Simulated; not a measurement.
# Sr2 (charge +1): ladder of basis sets in Python

Wanted for Sr2 (charge +1): a ladder of basis sets.

Computed with an electronic-structure code, driven from Python. The levels of theory stand in the script.

### Step 1. Starting point

Bond lengths: Sr1–Sr2 3.520 Å.

The script holds or builds the structure itself.

### Step 2. The code

The input, basis.py:

```python
from dataclasses import dataclass

import dft


@dataclass(frozen=True)
class Options:
    xc: str = "PBE0"
    dispersion: str = "d4"
    charge: int = 1


settings = Options()

geometry_ang = [
    ("Sr", (0.0, 0.0, 0.0)),
    ("Sr", (0.0, 0.0, 3.52)),
]
geometry = dft.Crystal.molecule()
for symbol, xyz in geometry_ang:
    geometry = geometry.atom(symbol, xyz)

base = (
    geometry.calculation()
    .functional(settings.xc, dispersion=settings.dispersion)
    .charge(settings.charge)
    .spin("collinear", total=1)
)

energies = {}
for basis in ["def2-SVP", "def2-SVPD", "def2-TZVP", "def2-TZVPP"]:
    report = base.basis(gaussian=basis).run().report
    size = report["n_frozen"] + report["n_occupied"][0] + report["n_virtual"][0]
    energies[basis] = (report["reference_energy_ev"] / 27.211386246, report["free_energy_ev"] / 27.211386246)
    print(f"{basis:14s} {size:4d} orbitals  reference {energies[basis][0]:14.6f} Ha  total {energies[basis][1]:14.6f} Ha")

last = energies["def2-TZVPP"][1]
for basis, (_, total) in energies.items():
    print(f"{basis:14s} lies {27.211386 * (total - last):9.4f} eV above def2-TZVPP")
```

### Step 3. What the engine is handed

The engine receives this input (first run):

```yaml
crystal:
  periodic: [false, false, false]
  atoms:
    - { symbol: Sr, position_ang: [0.0, 0.0, 0.0] }
    - { symbol: Sr, position_ang: [0.0, 0.0, 3.52] }
basis:
  gaussian:
    orbitals: def2-SVP
hamiltonian:
  xc: pbe0
  dispersion: d4
magnetization:
  spin_polarized: true
  initial_magnetization: 1.0
total_charge: 1.0
```

### Step 4. Launch

The run is started by

```bash
$ python basis.py
```

The log of the run:

```text
def2-SVP         46 orbitals  reference     -61.155656 Ha  total     -61.158538 Ha
def2-SVPD        52 orbitals  reference     -61.155757 Ha  total     -61.158639 Ha
def2-TZVP        66 orbitals  reference     -61.175978 Ha  total     -61.178860 Ha
def2-TZVPP       80 orbitals  reference     -61.176013 Ha  total     -61.178895 Ha
def2-SVP       lies    0.5539 eV above def2-TZVPP
def2-SVPD      lies    0.5512 eV above def2-TZVPP
def2-TZVP      lies    0.0009 eV above def2-TZVPP
def2-TZVPP     lies    0.0000 eV above def2-TZVPP
```

Run time: 40 s. Hardware: 1 thread of Arm Neoverse V1, shared host; peak memory 0.26 GiB.

### Step 5. Inputs of later runs

The engine's inputs for the other runs:

Run 2, against run 1:

```diff
@@ -8 +8 @@
-    orbitals: def2-SVP
+    orbitals: def2-SVPD
```

Run 3, against run 1:

```diff
@@ -8 +8 @@
-    orbitals: def2-SVP
+    orbitals: def2-TZVP
```

Run 4, against run 1:

```diff
@@ -8 +8 @@
-    orbitals: def2-SVP
+    orbitals: def2-TZVPP
```

### Step 6. Run by run

The 4 runs, in the order started:

```tsv
run	basis	energy (eV)	<S²>	SCF cycles	CPU time (s)
1	def2-SVP	-1664.2086	0.79	62	9
2	def2-SVPD	-1664.2113	0.79	46	8.5
3	def2-TZVP	-1664.7616	0.78	43	10
4	def2-TZVPP	-1664.7625	0.78	43	11
```

### Step 7. Results

| quantity | value |
| --- | --- |
| runs compared | 4 |
| change of the total from set to set | -0.003, -0.550, -0.001 eV |

**Reading.** Against def2-SVP: def2-SVPD -0.1 mHa, def2-TZVP -20.3 mHa and def2-TZVPP -20.4 mHa. From the first set to the last the time grows from 9.0 to 11.2 s. The drop along the ladder measures the basis error, and is no property of the molecule. The geometry is a force-field or estimated start, not a minimum of this method, and the last set is no limit. Much of the fall in a total is atomic energy, which cancels in bond and reaction energies. def2 sets replace the cores of elements past krypton by effective core potentials. The run takes the species as open-shell (spin multiplicity 2), which needn't be its ground state. Total less reference energy is the dispersion correction. The spin state was assumed, and another may lie lower.
